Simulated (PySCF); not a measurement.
# H₁₂RhO₆ (+3): NMR shieldings

Wanted: NMR shieldings for H₁₂RhO₆ (+3) (`[OH2]->[Rh+3](<-[OH2])(<-[OH2])(<-[OH2])(<-[OH2])<-[OH2]`).

Computed with PySCF 2.14.0 and routines of our own; the level stands in each step. Atoms count from 0.

### 1 The starting structure

19 atoms, charge 3, multiplicity 1; geometry from: GFN2-xTB.

### 2 Optimising the geometry at PBE0-D3(BJ)/def2-SVP

The job: settings as JSON, then the geometry in Å.

```
{"job": {"xc": "PBE0", "basis": "def2-SVP", "d3": "d3bj", "grid": 1, "maxiter": 30, "shake": 0.03, "kind": "geom"}, "charge": 3, "multiplicity": 1}
Rh     0.042580    -0.082750     0.022140
O     -0.072060     0.088050     2.032970
H     -0.260930     0.978750     2.392730
H      0.743310    -0.318250     2.552140
O     -0.151670    -0.196840    -2.061170
H      0.017450    -1.030980    -2.436480
H      0.146430     0.504130    -2.660970
O      2.081210    -0.012290     0.047560
H      2.497070     0.646820     0.660730
H      2.549700    -0.160630    -0.716230
O     -2.076940     0.049140     0.023730
H     -2.533290    -0.253730     0.789340
H     -2.588090    -0.216740    -0.836260
O     -0.176730     2.043230     0.052280
H     -1.045060     2.357770    -0.024510
H      0.435780     2.640760    -0.500610
O      0.077980    -2.014710     0.010250
H     -0.659700    -2.544530     0.463400
H      0.910190    -2.483760     0.273550
```

Run with:

```sh
OMP_NUM_THREADS=1 python heavy_run.py task.json out
```

The driver reads the jobs from task.json and runs them one after another.

Output:

```text
step   0  E = -567.13907756  max force = 0.083344
step   1  E = -567.16971258  max force = 0.017952
step   2  E = -567.17159591  max force = 0.007300
step   3  E = -567.17247992  max force = 0.003447
step   4  E = -567.17292593  max force = 0.002531
step   5  E = -567.17351833  max force = 0.002781
step   6  E = -567.17393742  max force = 0.002722
step   7  E = -567.17419198  max force = 0.001310
step   8  E = -567.17430290  max force = 0.000850
step   9  E = -567.17438869  max force = 0.000843
step  10  E = -567.17450413  max force = 0.000937
step  11  E = -567.17464852  max force = 0.001288
step  12  E = -567.17479617  max force = 0.001222
step  13  E = -567.17488989  max force = 0.000779
step  14  E = -567.17493838  max force = 0.000886
step  15  E = -567.17496593  max force = 0.000716
step  16  E = -567.17498211  max force = 0.000534
step  17  E = -567.17499820  max force = 0.000477
step  18  E = -567.17500806  max force = 0.000507
step  19  E = -567.17501117  max force = 0.000417
optimisation converged
```

Run time: 6.8 min. Hardware: 1 thread of Arm Neoverse V1, shared host; peak memory 0.75 GiB.

Relaxation path:

```tsv
step	energy from step 0 (eV)	largest force component (eV/Å)
0	0.0000	4.2857
1	-0.8336	0.9231
2	-0.8849	0.3754
3	-0.9089	0.1773
4	-0.9211	0.1301
5	-0.9372	0.1430
6	-0.9486	0.1400
7	-0.9555	0.0674
8	-0.9585	0.0437
9	-0.9609	0.0433
10	-0.9640	0.0482
11	-0.9679	0.0662
12	-0.9720	0.0628
13	-0.9745	0.0401
14	-0.9758	0.0456
15	-0.9766	0.0368
16	-0.9770	0.0275
17	-0.9775	0.0245
18	-0.9777	0.0261
19	-0.9778	0.0214
```

Distances of close pairs at the start and the end, largest changes first:

```tsv
bond	before (Å)	after (Å)	change (Å)
Rh0–O13	2.137	2.034	-0.104
Rh0–O16	1.932	2.035	+0.103
Rh0–O10	2.124	2.030	-0.094
O1–H3	1.049	0.976	-0.072
O7–H9	0.908	0.977	+0.069
Rh0–O4	2.095	2.031	-0.065
O10–H12	1.035	0.977	-0.058
O13–H14	0.927	0.978	+0.051
```

The next job starts from the end point, and lists it.

```tsv
at the end point	value
rotational constants (GHz, main isotopes)	1.629, 1.558, 1.508
```

### 3 NMR shieldings: PBE0/x2c-SVPall-2c Rh:us-x2c-SVPall-2c, spin–orbit

The job: settings as JSON, then the geometry in Å.

```
{"job": {"xc": "PBE0", "basis": {"default": "x2c-SVPall-2c", "Rh": "us-x2c-SVPall-2c"}, "rel": "so", "kind": "hnmr"}, "charge": 3, "multiplicity": 1}
Rh    -0.005285     0.000889     0.005349
O     -0.110507     0.322225     2.008999
H     -0.094752     1.220877     2.392932
H      0.099921    -0.330106     2.704407
O     -0.011535    -0.335450    -1.997420
H      0.124287    -1.223389    -2.381658
H      0.007401     0.336396    -2.705320
O      2.032379     0.028006     0.035393
H      2.563609     0.383788     0.773922
H      2.579986     0.037121    -0.773603
O     -2.034900    -0.015868    -0.026263
H     -2.571132    -0.060647     0.789877
H     -2.559156    -0.362575    -0.774871
O     -0.161612     2.018736    -0.192455
H     -1.023330     2.435202    -0.393520
H      0.554158     2.619245    -0.477302
O      0.144211    -2.019059     0.204777
H     -0.588752    -2.610571     0.463913
H      0.992239    -2.451380     0.427432
```

With the program's defaults for keys left out, this is: PBE0/x2c-SVPall-2c Rh:us-x2c-SVPall-2c GIAO NMR shielding, X2C with spin-orbit coupling, screened-nuclear two-electron part, Gaussian nuclei, gas phase.

Output:

```text
spin-free SCF
coarse grid: 68920 points
cycle   1  E = -5236.4356988187  dE =  4.506e+00  |g| = 3.846e+00  |ddm| = 7.373e+00
cycle   2  E = -5225.2597109089  dE =  1.118e+01  |g| = 1.040e+01  |ddm| = 1.721e+01
cycle   3  E = -5234.9845427866  dE = -9.725e+00  |g| = 4.968e+00  |ddm| = 1.267e+01
cycle   4  E = -5236.6354772746  dE = -1.651e+00  |g| = 3.708e+00  |ddm| = 3.937e+00
cycle   5  E = -5239.9465881699  dE = -3.311e+00  |g| = 7.129e-01  |ddm| = 2.910e+00
cycle   6  E = -5239.9738852971  dE = -2.730e-02  |g| = 6.810e-01  |ddm| = 9.928e-01
cycle   7  E = -5240.0549590579  dE = -8.107e-02  |g| = 1.005e-01  |ddm| = 4.108e-01
cycle   8  E = -5240.0563048380  dE = -1.346e-03  |g| = 5.384e-02  |ddm| = 6.225e-02
cycle   9  E = -5240.0565935705  dE = -2.887e-04  |g| = 3.340e-02  |ddm| = 2.835e-02
cycle  10  E = -5240.0567798016  dE = -1.862e-04  |g| = 8.876e-03  |ddm| = 2.752e-02
cycle  11  E = -5240.0567911737  dE = -1.137e-05  |g| = 3.433e-03  |ddm| = 6.307e-03
cycle  12  E = -5240.0567930314  dE = -1.858e-06  |g| = 9.557e-04  |ddm| = 2.795e-03
final grid: 145936 points
cycle  13  E = -5240.0566013291  dE = -1.874e-08  |g| = 1.365e-03  |ddm| = 2.212e-03
cycle  14  E = -5240.0566008619  dE =  4.672e-07  |g| = 2.140e-03  |ddm| = 2.097e-03
cycle  15  E = -5240.0566016598  dE = -7.979e-07  |g| = 2.231e-04  |ddm| = 1.309e-03
cycle  16  E = -5240.0566016667  dE = -6.989e-09  |g| = 3.537e-05  |ddm| = 1.633e-04
converged SCF energy = -5240.0566016667
two-component SCF
cycle   1  E = -5239.7207855526  dE = -5.240e+03  |FDS-SDF| = 2.967e+01
cycle   2  E = -5240.4462749049  dE = -7.255e-01  |FDS-SDF| = 2.153e-01
cycle   3  E = -5240.4470074677  dE = -7.326e-04  |FDS-SDF| = 1.326e-02
cycle   4  E = -5240.4472917451  dE = -2.843e-04  |FDS-SDF| = 9.368e-03
cycle   5  E = -5240.4474738640  dE = -1.821e-04  |FDS-SDF| = 7.645e-03
cycle   6  E = -5240.4476146173  dE = -1.408e-04  |FDS-SDF| = 4.288e-03
cycle   7  E = -5240.4476309550  dE = -1.634e-05  |FDS-SDF| = 7.558e-04
cycle   8  E = -5240.4476314701  dE = -5.151e-07  |FDS-SDF| = 3.855e-04
cycle   9  E = -5240.4476315731  dE = -1.030e-07  |FDS-SDF| = 1.500e-04
cycle  10  E = -5240.4476316000  dE = -2.693e-08  |FDS-SDF| = 5.065e-05
converged, E = -5240.4476316000

Field gradients (au) and densities at the nuclei (bohr^-3)
atom        Vxx        Vyy        Vzz        centre      nuclear mean
  0 Rh    -0.0259    -0.0611     0.0870      98454.267      98356.387
  1 O      0.7580     1.1708    -1.9288        285.544        285.543
  2 H     -0.1660    -0.2321     0.3981          0.314          0.314
  3 H     -0.1667    -0.2348     0.4015          0.316          0.316
  4 O      0.7807     1.1892    -1.9699        285.502        285.501
  5 H     -0.1657    -0.2337     0.3994          0.314          0.314
  6 H     -0.1665    -0.2362     0.4027          0.315          0.315
  7 O      0.7332     1.1636    -1.8969        285.574        285.574
  8 H     -0.1666    -0.2335     0.4000          0.316          0.316
  9 H     -0.1666    -0.2331     0.3997          0.316          0.316
 10 O      0.7320     1.1449    -1.8769        285.594        285.594
 11 H     -0.1666    -0.2307     0.3973          0.315          0.315
 12 H     -0.1668    -0.2311     0.3978          0.315          0.315
 13 O      0.7322     1.1518    -1.8840        285.590        285.589
 14 H     -0.1656    -0.2302     0.3958          0.314          0.314
 15 H     -0.1673    -0.2332     0.4004          0.316          0.316
 16 O      0.7324     1.1544    -1.8868        285.586        285.586
 17 H     -0.1667    -0.2333     0.3999          0.316          0.316
 18 H     -0.1665    -0.2309     0.3974          0.315          0.315
without picture change
  0 Rh                           0.0747                    163583.281

Core orbital energies (eV)
atom   shell        mean    spread
  0 Rh 1s       -23099.487   0.000
  0 Rh 2s        -3384.546   0.000
  0 Rh 3s         -627.926   0.000
  0 Rh 4s         -104.278   0.000
  0 Rh 2p1/2     -3132.556   0.000
  0 Rh 2p3/2     -2987.820   0.007
  0 Rh 3p1/2      -528.835   0.000
  0 Rh 3p3/2      -503.645   0.017
  0 Rh 4p1/2       -73.542   0.000
  0 Rh 4p3/2       -69.419   0.048
  0 Rh 3d3/2      -328.811   0.012
  0 Rh 3d5/2      -323.946   0.024

vertical triplet (scalar unrestricted SCF): 2.118 eV

Shielding tensors (ppm)
atom      isotropic    diamagn.    paramagn.     s11        s22        s33       span
  0 Rh   -11416.82     4138.82   -15555.64  -11646.65  -11315.46  -11288.35     358.30
  1 O       495.40      383.72      111.67     306.11     427.21     752.87     446.76
  2 H        28.90       27.16        1.74      18.92      20.44      47.34      28.41
  3 H        28.78       27.23        1.55      19.06      20.50      46.80      27.74
  4 O       499.36      383.91      115.46     308.23     427.04     762.82     454.59
  5 H        29.02       27.24        1.78      19.10      20.41      47.55      28.45
  6 H        28.90       27.26        1.64      19.22      20.48      47.00      27.78
  7 O       492.52      383.57      108.95     305.61     440.37     731.58     425.97
  8 H        28.69       27.30        1.39      18.92      20.60      46.55      27.63
  9 H        28.73       27.32        1.41      18.85      20.59      46.74      27.89
 10 O       486.47      383.54      102.93     302.86     423.46     733.09     430.23
 11 H        28.60       27.08        1.52      18.62      20.45      46.73      28.11
 12 H        28.56       27.06        1.49      18.72      20.46      46.49      27.77
 13 O       487.89      383.55      104.34     303.50     426.86     733.33     429.83
 14 H        28.65       27.16        1.48      18.53      20.39      47.02      28.49
 15 H        28.52       27.25        1.27      18.81      20.51      46.25      27.44
 16 O       488.17      383.56      104.61     304.13     428.73     731.65     427.52
 17 H        28.53       27.22        1.31      18.74      20.43      46.41      27.67
 18 H        28.66       27.22        1.45      18.67      20.51      46.81      28.14
```

Run time: 6.2 min. Hardware: 1 thread of Arm Neoverse V1, shared host; peak memory 1.6 GiB.

From this job:

```tsv
quantity	value
energy from spin-orbit coupling	-0.3910 Eh
```

### 4 NMR shieldings: PBE0/x2c-SVPall-2c Rh:us-x2c-SVPall-2c, spin-free

The job, as its differences from that of step 3:

```diff
@@ -1,2 +1,2 @@
-{"job": {"xc": "PBE0", "basis": {"default": "x2c-SVPall-2c", "Rh": "us-x2c-SVPall-2c"}, "rel": "so", "kind": "hnmr"}, "charge": 3, "multiplicity": 1}
+{"job": {"xc": "PBE0", "basis": {"default": "x2c-SVPall-2c", "Rh": "us-x2c-SVPall-2c"}, "rel": "sf", "kind": "hnmr"}, "charge": 3, "multiplicity": 1}
 Rh    -0.005285     0.000889     0.005349
```

With the program's defaults for keys left out, this is: PBE0/x2c-SVPall-2c Rh:us-x2c-SVPall-2c GIAO NMR shielding, spin-free X2C, Gaussian nuclei, gas phase.

Output:

```text
spin-free SCF
coarse grid: 68920 points
cycle   1  E = -5236.4356988187  dE =  4.506e+00  |g| = 3.846e+00  |ddm| = 7.373e+00
cycle   2  E = -5225.2597109089  dE =  1.118e+01  |g| = 1.040e+01  |ddm| = 1.721e+01
cycle   3  E = -5234.9845427866  dE = -9.725e+00  |g| = 4.968e+00  |ddm| = 1.267e+01
cycle   4  E = -5236.6354772746  dE = -1.651e+00  |g| = 3.708e+00  |ddm| = 3.937e+00
cycle   5  E = -5239.9465881699  dE = -3.311e+00  |g| = 7.129e-01  |ddm| = 2.910e+00
cycle   6  E = -5239.9738852971  dE = -2.730e-02  |g| = 6.810e-01  |ddm| = 9.928e-01
cycle   7  E = -5240.0549590579  dE = -8.107e-02  |g| = 1.005e-01  |ddm| = 4.108e-01
cycle   8  E = -5240.0563048380  dE = -1.346e-03  |g| = 5.384e-02  |ddm| = 6.225e-02
cycle   9  E = -5240.0565935705  dE = -2.887e-04  |g| = 3.340e-02  |ddm| = 2.835e-02
cycle  10  E = -5240.0567798016  dE = -1.862e-04  |g| = 8.876e-03  |ddm| = 2.752e-02
cycle  11  E = -5240.0567911737  dE = -1.137e-05  |g| = 3.433e-03  |ddm| = 6.307e-03
cycle  12  E = -5240.0567930314  dE = -1.858e-06  |g| = 9.557e-04  |ddm| = 2.795e-03
final grid: 145936 points
cycle  13  E = -5240.0566013291  dE = -1.874e-08  |g| = 1.365e-03  |ddm| = 2.212e-03
cycle  14  E = -5240.0566008619  dE =  4.672e-07  |g| = 2.140e-03  |ddm| = 2.097e-03
cycle  15  E = -5240.0566016598  dE = -7.979e-07  |g| = 2.231e-04  |ddm| = 1.309e-03
cycle  16  E = -5240.0566016667  dE = -6.989e-09  |g| = 3.537e-05  |ddm| = 1.633e-04
converged SCF energy = -5240.0566016667
check of the scalar solution
cycle   1  E = -5240.0566016667  dE = -5.240e+03  |FDS-SDF| = 3.537e-05
cycle   2  E = -5240.0566016670  dE = -2.710e-10  |FDS-SDF| = 4.482e-05
converged, E = -5240.0566016670

Field gradients (au) and densities at the nuclei (bohr^-3)
atom        Vxx        Vyy        Vzz        centre      nuclear mean
  0 Rh    -0.0266    -0.0647     0.0913      98395.431      98297.576
  1 O      0.7616     1.1701    -1.9317        285.542        285.541
  2 H     -0.1659    -0.2321     0.3981          0.314          0.314
  3 H     -0.1667    -0.2348     0.4015          0.316          0.316
  4 O      0.7844     1.1886    -1.9730        285.500        285.500
  5 H     -0.1657    -0.2337     0.3994          0.314          0.314
  6 H     -0.1664    -0.2362     0.4026          0.315          0.315
  7 O      0.7366     1.1629    -1.8995        285.573        285.572
  8 H     -0.1665    -0.2335     0.4000          0.316          0.316
  9 H     -0.1666    -0.2331     0.3997          0.316          0.316
 10 O      0.7355     1.1441    -1.8796        285.593        285.593
 11 H     -0.1666    -0.2308     0.3973          0.315          0.315
 12 H     -0.1667    -0.2311     0.3978          0.315          0.315
 13 O      0.7357     1.1510    -1.8867        285.588        285.588
 14 H     -0.1655    -0.2303     0.3958          0.314          0.314
 15 H     -0.1672    -0.2332     0.4004          0.316          0.316
 16 O      0.7358     1.1537    -1.8895        285.585        285.584
 17 H     -0.1666    -0.2333     0.3999          0.316          0.316
 18 H     -0.1664    -0.2310     0.3974          0.315          0.315
without picture change
  0 Rh                           0.0782                    163586.820

Core orbital energies (eV)
atom   shell        mean    spread
  0 Rh 1s       -23100.238   0.000
  0 Rh 2s        -3384.680   0.000
  0 Rh 3s         -627.955   0.000
  0 Rh 4s         -104.275   0.000
  0 Rh 2p        -3034.749   0.013
  0 Rh 3p         -511.824   0.029
  0 Rh 4p          -70.747   0.085
  0 Rh 3d         -325.898   0.018

Shielding tensors (ppm)
atom      isotropic    diamagn.    paramagn.     s11        s22        s33       span
  0 Rh   -12539.69     4433.28   -16972.97  -12778.13  -12437.97  -12402.97     375.15
  1 O       444.20      385.15       59.06     307.67     363.29     661.65     353.98
  2 H        28.73       27.16        1.56      18.50      21.01      46.67      28.18
  3 H        28.46       27.23        1.23      18.43      20.75      46.20      27.77
  4 O       446.05      385.34       60.72     309.07     361.32     667.76     358.69
  5 H        28.79       27.24        1.55      18.65      20.87      46.86      28.21
  6 H        28.48       27.26        1.22      18.49      20.65      46.29      27.80
  7 O       442.57      384.99       57.57     307.25     372.87     647.58     340.32
  8 H        28.50       27.30        1.20      18.44      21.00      46.06      27.62
  9 H        28.56       27.32        1.24      18.40      21.12      46.16      27.76
 10 O       438.44      384.96       53.48     305.78     360.21     649.33     343.55
 11 H        28.46       27.08        1.39      18.20      21.06      46.13      27.93
 12 H        28.38       27.06        1.32      18.25      20.93      45.95      27.70
 13 O       439.59      384.97       54.62     305.50     364.11     649.17     343.67
 14 H        28.57       27.16        1.41      18.20      21.09      46.41      28.21
 15 H        28.25       27.25        1.00      18.21      20.82      45.73      27.52
 16 O       439.68      384.97       54.70     306.01     365.34     647.69     341.68
 17 H        28.28       27.22        1.06      18.18      20.80      45.86      27.68
 18 H        28.55       27.22        1.34      18.29      21.12      46.24      27.95
```

Wall time 91 s (1 thread of Arm Neoverse V1, shared host); peak memory 1.3 GiB.

### 5 Shieldings side by side

```tsv
run	Rh0	O4	O1	O7	O16	O13	O10	time
step 3, PBE0/x2c-SVPall-2c Rh:us-x2c-SVPall-2c, spin–orbit	-11416.8	499.4	495.4	492.5	488.2	487.9	486.5	6.2 min
step 4, PBE0/x2c-SVPall-2c Rh:us-x2c-SVPall-2c, spin-free	-12539.7	446.1	444.2	442.6	439.7	439.6	438.4	91 s
```

### 6 Results

```
                                                                                    quantity                                                                            value
                                                        rotational constants (main isotopes)                                                             1.63, 1.56, 1.51 GHz
energy from spin-orbit coupling (step 3, PBE0/x2c-SVPall-2c Rh:us-x2c-SVPall-2c, spin–orbit)                                                                       -0.3910 Eh
                     shieldings (step 3, PBE0/x2c-SVPall-2c Rh:us-x2c-SVPall-2c, spin–orbit)  Rh0 -11416.8, O1 495.4, O4 499.4, O7 492.5, O10 486.5, O13 487.9, O16 488.2 ppm
                      shieldings (step 4, PBE0/x2c-SVPall-2c Rh:us-x2c-SVPall-2c, spin-free)  Rh0 -12539.7, O1 444.2, O4 446.1, O7 442.6, O10 438.4, O13 439.6, O16 439.7 ppm
```

In words: The start was shaken at random, so part of the energy gained undoes that. The optimisation took 19 steps and gained 0.978 eV; among the bonded pairs, Rh0–O13 (with another pair as far) changed most, from 2.137 to 2.034 Å. Rh0 moves most between the runs, by 1123 ppm; the labels say what changes from run to run.
